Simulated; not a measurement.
# CaCu3C2: a trial structure relaxed, part 4 of 4

The task: take a trial cell of CaCu3C2 to zero force and stress.

DFT PBE, scalar-relativistic, plane waves, PAW. The steps go on from the part before.

## Step 5: Relaxation on the finer mesh

The end of the coarse run is made exact in the group found at a tolerance of 0.06 Å and reduced to its primitive cell.

Input file input.yaml:

```yaml
crystal:
  lattice:
    - [5.1798066911, 0.0, 0.0]
    - [-2.5899033455, 4.4858441811, 0.0]
    - [0.0, 0.0, 3.0392930884]
  atoms:
    - { symbol: Ca, position: [0.0, 0.0, 0.5] }
    - { symbol: Cu, position: [0.5, 0.0, 0.0] }
    - { symbol: Cu, position: [0.0, 0.5, 0.0] }
    - { symbol: Cu, position: [0.5, 0.5, 0.0] }
    - { symbol: C, position: [0.3333333333, 0.6666666667, 0.5] }
    - { symbol: C, position: [0.6666666667, 0.3333333333, 0.5] }
basis:
  ecutwfc: 420
kpoints:
  mp_grid: { grid: [12, 12, 12] }
hamiltonian:
  xc: pbe
scf:
  occupations: { method: gaussian, width: 0.1 }
output:
  forces: true
  stress: true
  eigenvalues: true
relax:
  adjacent_minimum: "off"
  f_tol: 0.01
  max_steps: 80
  cell: { stress_tol: 0.05 }
```

Command:

```
dft run input.yaml --threads 1 --pin off --max-ram 2560MiB --backend cpu --events-out ev --progress --plain --runs-dir out
```

The log of the run:

```text
Warning: RAYON_NUM_THREADS=1 ignored (pool sized by the plan → 1); use --threads N
Engine: dft, aarch64-unknown-linux-gnu
Pseudopotentials: kind: paw
Pseudopotential: Ca, paw, valence charge 10, recommended cutoff 420 eV (normal), Ca.paw
Pseudopotential: Cu, paw, valence charge 19, recommended cutoff 420 eV (normal), Cu.paw
Pseudopotential: C, paw, valence charge 4, recommended cutoff 420 eV (normal), C.paw
Functional definition: PBE
  parameter kappa = 0.804
  parameter beta = 0.06672455060314922
  exchange = pbe_x(kappa = kappa, mu = beta*pi^2/3)
  correlation = pbe_c(beta = beta)
Crystal: 6 atoms, lattice volume = 70.620 Å³
Basis set: ecut = 420 eV, 1361 PW (Γ), exchange–correlation on 72×72×48 points (8 copies of the dense FFT grid, shifted against one another)
Bands: 45, of which v1, the nominal top of the filled ones, is band 38 counted from 1 (37 counted from 0)
Symmetry: 24 space group operations
Space group: P6/mmm (ITA 191), of the structure as read, at distance tolerance 4.1e-5 Å
k-points: 133 of 1728
Non-local potential: Ca, projectors of the file, l = 0: 3, l = 1: 2, l = 2: 2
Non-local potential: Cu, projectors of the file, l = 0: 3, l = 1: 2, l = 2: 3, l = 3: 1
Non-local potential: C, projectors of the file, l = 0: 2, l = 1: 2, l = 2: 1
PAW form: soft (Blöchl's): semilocal exchange-correlation on the pseudo side does not see the compensation charge
PAW one-centre angular grid: Ca, 110 points (default); XC on 64 Gauss nodes
PAW one-centre angular grid: Cu, 590 points (default); XC on 64 Gauss nodes
PAW one-centre angular grid: C, 110 points (default); XC on 64 Gauss nodes
Initial density: superposition of atomic densities (neutral atoms: chi_scale 0, normalization atom), corrected by the library's trained network
Initial wavefunctions: pseudopotential atomic-orbital guess
Functional: x = pbe(κ = 0.804, μ = 0.2195149727645171), c = pbe(β = 0.06672455060314922)
SCF iter   1: F=—  HF=-22189.919315 eV  |F-HF|=—  |Δ(HF+E_count)|=         —  Δρ=8.48e-3  dr2=5.85e-2  ethr=1.77e-3  ⟨swp⟩=7.5  Hψ=24262  notcnv=0
preconditioner: auto → Kerker (q_TF=auto, 2.756 Å⁻¹)  [metal: Δε(μ)=0.017 eV  Ē_g=9.483 eV  σ=0.100 eV  W_gap=0.10  n_scr=26 (ndim 8)  ℏωp=30.9 eV  f_vac=0.000  D(μ)=2.89/eV (n_scr^D=26)]
SCF iter   2: F=—  HF=-22189.909892 eV  |F-HF|=—  |Δ(HF+E_count)|=   9.42e-3  Δρ=3.69e-3  dr2=2.18e-2  ethr=7.80e-5  ⟨swp⟩=1.2  Hψ=7475  notcnv=0  defer=2
SCF iter   3: F=—  HF=-22189.905622 eV  |F-HF|=—  |Δ(HF+E_count)|=   4.27e-3  Δρ=1.34e-3  dr2=2.10e-3  ethr=2.90e-5  ⟨swp⟩=2.0  Hψ=7647  notcnv=0  defer=2
SCF iter   4: F=—  HF=-22189.905391 eV  |F-HF|=—  |Δ(HF+E_count)|=   2.31e-4  Δρ=7.86e-4  dr2=3.21e-4  ethr=2.80e-6  ⟨swp⟩=2.1  Hψ=7724  notcnv=0  defer=2
SCF iter   5: F=—  HF=-22189.905402 eV  |F-HF|=—  |Δ(HF+E_count)|=   1.06e-5  Δρ=3.61e-4  dr2=1.71e-4  ethr=4.28e-7  ⟨swp⟩=2.0  Hψ=8616  notcnv=0  defer=2
SCF iter   6: F=—  HF=-22189.905376 eV  |F-HF|=—  |Δ(HF+E_count)|=   2.54e-5  Δρ=6.09e-5  dr2=4.66e-6  ethr=2.28e-7  ⟨swp⟩=2.1  Hψ=7512  notcnv=0  defer=2
SCF iter   7: F=—  HF=-22189.905364 eV  |F-HF|=—  |Δ(HF+E_count)|=   1.21e-5  Δρ=5.41e-5  dr2=2.52e-6  ethr=6.21e-9  ⟨swp⟩=2.1  Hψ=8862  notcnv=0  defer=28
SCF iter   8: F=—  HF=-22189.905364 eV  |F-HF|=—  |Δ(HF+E_count)|=   3.45e-7  Δρ=1.27e-5  dr2=1.95e-7  ethr=3.36e-9  ⟨swp⟩=2.0  Hψ=8628  notcnv=0  defer=28
SCF iter   9: F=-22189.905364 eV  HF=-22189.905364 eV  |F-HF|=2.54e-8  |Δ(HF+E_count)|=   2.15e-8  Δρ=5.32e-6  dr2=3.48e-8  ethr=1.33e-10  ⟨swp⟩=7.8  Hψ=20678  notcnv=0
SCF 1 converged in 9 iterations: F = -22189.905364 eV  dr2 = 3.48e-8
relax step   1: F+E_penalty+E_count = -22189.90536366 eV  Δ(F+E_penalty+E_count) = +0.000e0 eV  max|allowed force component| = 3.238e-17 eV/Å  Δτ_max = 0.0000 Å  P = +0.238 GPa  Ω = 70.620 Å³  (9 SCF iters, dr2 threshold 1.00e-7 eV, accepted)
Crystal: 6 atoms, lattice volume = 70.678 Å³
Initial density: handed on by an earlier stage of this run
Initial wavefunctions: those handed on with the density
iter 1 solved again at ethr=2.97e-7 eV; its pass at ethr=3.10e-3 eV (dr2=2.23e-4 eV) is discarded
SCF iter   1: F=—  HF=-22189.905475 eV  |F-HF|=—  |Δ(HF+E_count)|=         —  Δρ=6.13e-4  dr2=2.25e-4  ethr=2.97e-7  ⟨swp⟩=2.4  Hψ=23215  notcnv=0
preconditioner: auto → Kerker (q_TF=auto, 2.755 Å⁻¹)  [metal: Δε(μ)=0.004 eV  Ē_g=9.560 eV  σ=0.100 eV  W_gap=0.02  n_scr=26 (ndim 8)  ℏωp=30.9 eV  f_vac=0.000  D(μ)=2.94/eV (n_scr^D=26)]
SCF iter   2: F=—  HF=-22189.905439 eV  |F-HF|=—  |Δ(HF+E_count)|=   3.55e-5  Δρ=1.44e-4  dr2=2.19e-5  ethr=2.97e-7  ⟨swp⟩=2.5  Hψ=8119  notcnv=0
SCF iter   3: F=—  HF=-22189.905433 eV  |F-HF|=—  |Δ(HF+E_count)|=   6.18e-6  Δρ=1.04e-4  dr2=1.11e-5  ethr=2.92e-8  ⟨swp⟩=2.2  Hψ=9135  notcnv=0
SCF iter   4: F=—  HF=-22189.905431 eV  |F-HF|=—  |Δ(HF+E_count)|=   1.85e-6  Δρ=2.60e-5  dr2=5.57e-7  ethr=1.48e-8  ⟨swp⟩=2.2  Hψ=8344  notcnv=0
iter 5 did not close the SCF: its close was put off for the readings that it lacked (scf_convergence_deferred on its scf_iter line)
SCF iter   5: F=-22189.905431 eV  HF=-22189.905431 eV  |F-HF|=1.06e-8  |Δ(HF+E_count)|=   3.61e-8  Δρ=6.99e-6  dr2=4.35e-8  ethr=7.43e-10  ⟨swp⟩=2.0  Hψ=8418  notcnv=0
SCF iter   6: F=-22189.905431 eV  HF=-22189.905431 eV  |F-HF|=3.16e-9  |Δ(HF+E_count)|=   7.45e-9  Δρ=1.80e-6  dr2=4.74e-9  ethr=5.80e-11  ⟨swp⟩=2.0  Hψ=16350  notcnv=0
SCF 2 converged in 6 iterations: F = -22189.905431 eV  dr2 = 4.74e-9
relax step   2: F+E_penalty+E_count = -22189.90543139 eV  Δ(F+E_penalty+E_count) = -6.773e-5 eV  max|allowed force component| = 3.315e-17 eV/Å  Δτ_max = 0.0000 Å  P = +0.128 GPa  Ω = 70.678 Å³  energy of the carried Pulay correction = -8.172e-5 eV  (6 SCF iters, dr2 threshold 5.29e-7 eV, accepted)
Crystal: 6 atoms, lattice volume = 70.743 Å³
iter 1 solved again at ethr=4.26e-7 eV; its pass at ethr=3.10e-3 eV (dr2=3.19e-4 eV) is discarded
SCF iter   1: F=—  HF=-22189.905469 eV  |F-HF|=—  |Δ(HF+E_count)|=         —  Δρ=7.32e-4  dr2=3.19e-4  ethr=4.26e-7  ⟨swp⟩=2.6  Hψ=23691  notcnv=0
preconditioner: auto → Kerker (q_TF=auto, 2.755 Å⁻¹)  [metal: Δε(μ)=0.004 eV  Ē_g=9.560 eV  σ=0.100 eV  W_gap=0.02  n_scr=26 (ndim 8)  ℏωp=30.9 eV  f_vac=0.000  D(μ)=2.92/eV (n_scr^D=26)]
SCF iter   2: F=—  HF=-22189.905438 eV  |F-HF|=—  |Δ(HF+E_count)|=   3.12e-5  Δρ=1.82e-4  dr2=3.36e-5  ethr=4.26e-7  ⟨swp⟩=2.4  Hψ=8162  notcnv=0
SCF iter   3: F=—  HF=-22189.905412 eV  |F-HF|=—  |Δ(HF+E_count)|=   2.54e-5  Δρ=1.26e-4  dr2=1.59e-5  ethr=4.48e-8  ⟨swp⟩=2.2  Hψ=8878  notcnv=0
SCF iter   4: F=—  HF=-22189.905410 eV  |F-HF|=—  |Δ(HF+E_count)|=   2.61e-6  Δρ=3.09e-5  dr2=8.04e-7  ethr=2.12e-8  ⟨swp⟩=2.2  Hψ=8369  notcnv=0
iter 5 did not close the SCF: its close was put off for the readings that it lacked (scf_convergence_deferred on its scf_iter line)
SCF iter   5: F=-22189.905410 eV  HF=-22189.905410 eV  |F-HF|=6.17e-9  |Δ(HF+E_count)|=   4.51e-8  Δρ=7.67e-6  dr2=5.11e-8  ethr=1.07e-9  ⟨swp⟩=2.0  Hψ=8432  notcnv=0
SCF iter   6: F=-22189.905410 eV  HF=-22189.905410 eV  |F-HF|=4.55e-9  |Δ(HF+E_count)|=   1.38e-8  Δρ=2.34e-6  dr2=7.91e-9  ethr=6.82e-11  ⟨swp⟩=2.0  Hψ=18960  notcnv=0
SCF 3 converged in 6 iterations: F = -22189.905410 eV  dr2 = 7.91e-9
relax step   3: F+E_penalty+E_count = -22189.90540979 eV  Δ(F+E_penalty+E_count) = +2.160e-5 eV  max|allowed force component| = 3.932e-17 eV/Å  Δτ_max = 0.0000 Å  P = +0.002 GPa  Ω = 70.743 Å³  energy of the carried Pulay correction = -1.765e-4 eV  (6 SCF iters, dr2 threshold 1.70e-7 eV, accepted)
Initial wavefunctions: pseudopotential atomic-orbital guess (no wavefunctions were taken with the density)
iter 1 solved again at ethr=5.98e-6 eV; its pass at ethr=3.10e-3 eV (dr2=4.49e-3 eV) is discarded
SCF iter   1: F=—  HF=-22189.905554 eV  |F-HF|=—  |Δ(HF+E_count)|=         —  Δρ=1.25e-4  dr2=2.52e-7  ethr=5.98e-6  ⟨swp⟩=2.0  Hψ=33503  notcnv=0
eigensolver tolerance schedule: the retry pair's looser diagonalisation over-reported the residual by 17824.49 of it (diagonalisation noise at an unbounded share of the residual, at the tolerance the schedule requests for it); recorded, not acted on — ethr = c·dr2/N_el stays at c = 1.0e-1
preconditioner: auto → Kerker (q_TF=auto, 2.755 Å⁻¹)  [metal: Δε(μ)=0.006 eV  Ē_g=9.555 eV  σ=0.100 eV  W_gap=0.03  n_scr=26 (ndim 8)  ℏωp=30.9 eV  f_vac=0.000  D(μ)=2.92/eV (n_scr^D=26)]
SCF iter   2: F=—  HF=-22189.905580 eV  |F-HF|=—  |Δ(HF+E_count)|=   2.51e-5  Δρ=6.35e-5  dr2=7.52e-8  ethr=3.36e-10  ⟨swp⟩=3.0  Hψ=14396  notcnv=0
SCF iter   3: F=—  HF=-22189.905592 eV  |F-HF|=—  |Δ(HF+E_count)|=   1.22e-5  Δρ=3.44e-6  dr2=3.09e-9  ethr=1.00e-10  ⟨swp⟩=2.0  Hψ=9085  notcnv=0
SCF iter   4: F=—  HF=-22189.905592 eV  |F-HF|=—  |Δ(HF+E_count)|=   7.10e-9  Δρ=7.44e-7  dr2=5.55e-10  ethr=4.12e-12  ⟨swp⟩=2.3  Hψ=9472  notcnv=0
SCF iter   5: F=—  HF=-22189.905592 eV  |F-HF|=—  |Δ(HF+E_count)|=  4.37e-11  Δρ=3.03e-7  dr2=8.23e-11  ethr=1.00e-12  ⟨swp⟩=2.2  Hψ=8952  notcnv=0
SCF iter   6: F=-22189.905592 eV  HF=-22189.905592 eV  |F-HF|=7.28e-12  |Δ(HF+E_count)|=  2.18e-11  Δρ=1.18e-7  dr2=8.93e-12  ethr=1.00e-12  ⟨swp⟩=3.8  Hψ=17371  notcnv=0
SCF 4 converged in 6 iterations: F = -22189.905592 eV  dr2 = 8.93e-12
relax step   4: F+E_penalty+E_count = -22189.90559169 eV  Δ(F+E_penalty+E_count) = -1.819e-4 eV  max|allowed force component| = 4.626e-17 eV/Å  Δτ_max = 0.0000 Å  P = +0.003 GPa  Ω = 70.743 Å³  stress off target by 3.31e-3 GPa  SCF on the basis re-selected at this cell (its energy is not comparable with the rows above)  (6 SCF iters)
basis re-selected at this cell: Δ(F+E_penalty+E_count) = -1.819e-4 eV, ΔP = +0.001 GPa vs the last step (what re-selecting the basis moved, of the pressure what is left beyond the Pulay correction that the steps carried, after the strain that the cell walked since its last selection, with what the two solves' SCF thresholds leave and, on support functions, any second-order correction that the steps lacked; it is no measure of the basis error at this ecutwfc). This SCF's stress stands 3.31e-3 GPa from its target on what of the cell is left free (relax.cell.stress_tol is 5.00e-2 GPa) and its largest allowed force component is 4.63e-17 eV/Å (relax.f_tol is 1.00e-2 eV/Å): within both
SCF converged after 6 iterations
Free energy (F): -22189.905592 eV
Harris-Foulkes:  -22189.905592 eV  (|F-HF|=7.28e-12)
Internal energy: -22189.890990 eV  (E = F + TS)
E sigma→0 (E₀):  -22189.898291 eV
Entropy (-TS):   -0.014602 eV (-2.434 meV/atom)
Fermi energy:    13.978244 eV
--- Per-component energies (eV) ---
  E_band       = -1304.096548
  E_kinetic    = 1343.936955
  E_local      = -15295.656552  (includes V_loc(G=0)·N_el)
  E_nonlocal   = 1273.173499
  E_hartree    = 6708.280545
  E_xc         = -502.301818
  E_vxc        = -637.593629  (∫ρ·V_xc dr)
  E_paw        = -6029.433279  (= ΣΔE_a)
  E_vpaw       = -1404.519092  (= ΣTr[D̂ρ^β])
  E_aug_tail   = 0.001010  (compensation charges beyond the density's cutoff)
  E_ewald      = -9687.891350
  E_smearing   = -0.014602  (= −TS)
  E_closure    = -0.000000  (closes the sum)
  Σ components = -22189.905592   (vs F -22189.905592, Δ=0.00e0)
--- Forces (eV/Å), atoms counted from 1 ---
  atom   1  Ca    -0.00000000     0.00000000     0.00000000
  atom   2  Cu     0.00000000     0.00000000     0.00000000
  atom   3  Cu    -0.00000000     0.00000000     0.00000000
  atom   4  Cu     0.00000000     0.00000000     0.00000000
  atom   5  C      0.00000000     0.00000000    -0.00000000
  atom   6  C      0.00000000    -0.00000000     0.00000000
  max |Σ_I F_I| component: 5.09e-17 eV/Å
--- Stress (GPa, compression-positive) ---
        0.002438       0.000000      -0.000000
        0.000000       0.002438      -0.000000
       -0.000000      -0.000000       0.003315
  P = ⅓ Tr σ = 0.0027 GPa (0.027 kbar)
--- Band table (eV; the first three rows and the last of 133) ---
  k-point 0: bands = ["-99.4860", "-99.4803", "-99.4803", "-56.9046", "-56.8656", "-56.8590", "-56.8590", "-56.8529", "-56.8529", "-56.7944", "-56.7944", "-56.7769", "-26.7011", "-7.7353", "-7.7353", "-7.5238", "0.7574", "3.6912", "7.5224", "7.5224", "8.3991", "9.0941", "9.2759", "9.7534", "9.7534", "10.3105", "10.3105", "10.8010", "10.8010", "10.8923", "10.8923", "10.9566", "11.5350", "11.5547", "11.5547", "12.6869", "12.6869", "12.8771", "14.7201", "17.4172", "17.7934", "18.5268", "18.5268", "19.3802", "19.3802"]
  k-point 1: bands = ["-99.4860", "-99.4803", "-99.4803", "-56.9046", "-56.8660", "-56.8594", "-56.8594", "-56.8529", "-56.8529", "-56.7944", "-56.7944", "-56.7769", "-26.6946", "-7.7283", "-7.7283", "-7.5792", "0.8523", "3.6953", "7.6221", "7.6221", "8.4471", "9.0872", "9.2325", "9.7690", "9.7690", "10.1103", "10.1103", "10.8070", "10.8070", "10.8474", "10.8474", "10.9416", "11.5355", "11.8396", "11.8396", "12.4881", "12.6552", "12.6552", "15.0591", "16.9311", "17.9157", "17.9780", "17.9780", "19.3817", "19.3817"]
  k-point 2: bands = ["-99.4859", "-99.4802", "-99.4802", "-56.9045", "-56.8673", "-56.8606", "-56.8606", "-56.8528", "-56.8528", "-56.7943", "-56.7943", "-56.7768", "-26.6765", "-7.7278", "-7.7090", "-7.7090", "1.1314", "3.7066", "7.9143", "7.9143", "8.5886", "8.7761", "9.3119", "9.7392", "9.7392", "9.8134", "9.8134", "10.7780", "10.7780", "10.8234", "10.8234", "10.9009", "11.5369", "11.8150", "12.3917", "12.3917", "12.5516", "12.5516", "15.7895", "15.9097", "17.2189", "17.2189", "18.1669", "19.3838", "19.3838"]
  k-point 132: bands = ["-99.4829", "-99.4829", "-99.4801", "-56.8764", "-56.8764", "-56.8688", "-56.8688", "-56.8653", "-56.8473", "-56.7990", "-56.7870", "-56.7870", "-26.6015", "-8.2962", "-7.6350", "-7.6350", "3.4481", "3.4481", "7.1882", "7.1882", "8.6581", "9.3607", "9.3607", "9.6082", "9.9246", "9.9246", "9.9323", "10.6647", "10.7475", "10.7475", "10.7876", "10.7876", "11.1308", "11.1787", "11.1787", "11.7818", "13.6724", "14.7097", "14.7097", "15.8090", "15.8090", "16.1941", "18.5244", "18.5244", "19.6160"]
--- Relaxed structure (3 steps of the walk, 3 accepted, 1 SCFs on fresh bases) ---
  F+E_penalty+E_count = -22189.90559169 eV   max|allowed force component| = 4.626e-17 eV/Å   (the final SCF, on the basis selected at the relaxed cell)
  cell:  # Å, volume = 70.7430 Å³
    - [5.178165572674811, -2.8858447260580113e-11, -1.2067406319076029e-34]
    - [-2.5890827863124133, 4.48442293095281, -6.158757342392989e-35]
    - [-7.080647369348135e-35, -8.26075526423949e-35, 3.0464990918817447]
  atoms:
    - { symbol: Ca, position: [5.059253700059166e-35, 3.831218641809514e-35, 0.5] }
    - { symbol: Cu, position: [0.5000000000000001, -4.0389678347315804e-28, -1.0203738922950144e-35] }
    - { symbol: Cu, position: [-2.7755575615628914e-17, 0.5000000000000001, 4.813084397617996e-36] }
    - { symbol: Cu, position: [0.5, 0.5, 8.938585309861987e-36] }
    - { symbol: C, position: [0.3333333333333333, 0.6666666666666667, 0.5] }
    - { symbol: C, position: [0.666666666666667, 0.33333333333333337, 0.5] }
```

Wall time 95 s (1 thread of Arm Neoverse V1, shared host); peak memory 0.57 GiB.

The steps of the relaxation:

```csv
step,E - E(step 1) (eV/cell),largest force component (eV/Å),pressure (GPa),volume (Å³)
1,0.0000,0.0000,0.24,70.62
2,-0.0001,0.0000,0.13,70.68
3,0.0000,0.0000,0.00,70.74
4,-0.0002,0.0000,0.00,70.74
```

Step 1 is the start. Step 4 repeats the geometry before it on a plane-wave basis chosen anew for that cell, so its energy need not be comparable with the rows above.

|  | before | after | change |
| --- | --- | --- | --- |
| a (Å) | 5.180 | 5.178 | 0.0 % |
| b (Å) | 5.180 | 5.178 | 0.0 % |
| c (Å) | 3.039 | 3.046 | +0.2 % |
| volume (Å³/atom) | 11.77 | 11.79 | +0.2 % |
| shortest distance (Å) | 2.132 | 2.134 | +0.1 % |
| space group (0.01 Å) | P6/mmm | P6/mmm | same |

The run keeps the 24 symmetry operations of the start, so it could not have lowered the symmetry.

## Step 6: Changed: mp_grid.grid [4, 4, 4], accuracy high, ecutwfc left out

Input file input.yaml:

```yaml
crystal:
  lattice:
    - [5.1781655727, 0.0, 0.0]
    - [-2.5890827863, 4.484422931, 0.0]
    - [0.0, 0.0, 3.0464990919]
  atoms:
    - { symbol: Ca, position: [0.0, 0.0, 0.5] }
    - { symbol: Cu, position: [0.5, 0.0, 0.0] }
    - { symbol: Cu, position: [0.0, 0.5, 0.0] }
    - { symbol: Cu, position: [0.5, 0.5, 0.0] }
    - { symbol: C, position: [0.3333333333, 0.6666666667, 0.5] }
    - { symbol: C, position: [0.6666666667, 0.3333333333, 0.5] }
kpoints:
  mp_grid: { grid: [4, 4, 4] }
hamiltonian:
  xc: pbe
scf:
  occupations: { method: gaussian, width: 0.1 }
output:
  forces: true
  eigenvalues: true
  stress: true
accuracy: high
```

Command:

```
dft run input.yaml --threads 1 --pin off --max-ram 2560MiB --backend cpu --events-out ev --progress --plain --runs-dir out
```

The log of the run (excerpt; [...] marks lines left out):

```text
Warning: RAYON_NUM_THREADS=1 ignored (pool sized by the plan → 1); use --threads N
[...]
[... 5 set-up lines as earlier in the session ...]
[...]
Crystal: 6 atoms, lattice volume = 70.743 Å³
[...]
  atom   3  Cu     0.00000000     0.00000000     0.00000000
  atom   4  Cu     0.00000000     0.00000000     0.00000000
  atom   5  C     -0.00000000     0.00000000     0.00000000
  atom   6  C      0.00000000    -0.00000000     0.00000000
[...]
--- Stress (GPa, compression-positive) ---
       -0.890340      -0.000000       0.000000
       -0.000000      -0.890340       0.000000
        0.000000       0.000000      -0.021402
  P = ⅓ Tr σ = -0.6007 GPa (-6.007 kbar)
--- Band table (eV; the first three rows and the last of 12) ---
[...]
```

Run time: 3.3 s. Hardware: 1 thread of Arm Neoverse V1, shared host; peak memory 0.35 GiB.

| run | ending | energy change | pressure (GPa) | gap (eV) | force (eV/Å) | cycles | time |
| --- | --- | --- | --- | --- | --- | --- | --- |
| step 5 | converged | 0 | 0.0 | 0.00 | 0.00 | - | 95 s |
| variant | converged | +0.5 meV/atom | -0.6 | 0.00 | 0.00 | 11 | 3.3 s |

Changing the k-point mesh and accuracy level moves the energy by +0.5 meV/atom, and the pressure goes from 0.0 to -0.6 GPa.

## Step 7: Summary of results

What follows sums up all 4 parts. Changes of volume or cell count from the first structure of part 1.

| quantity | value |
| --- | --- |
| symmetry at the end (tolerance 0.05 Å) | space group P6/mmm (No. 191) |
| conventional cell | a = 5.178 Å, b = 5.178 Å, c = 3.046 Å, α = 90.00°, β = 90.00°, γ = 120.00° |
| volume | 11.79 Å³/atom |
| energy over the elements | +0.73 eV/atom |
| gap on the mesh | none (metal) |

**Reading.** The space group P6/mmm (No. 191) is kept, and the volume per atom shrinks by 20.6 % from the first guess. With a positive formation energy it can't be a ground state. No finished test with a distortion of lower symmetry is shown, so the end may be a saddle point.
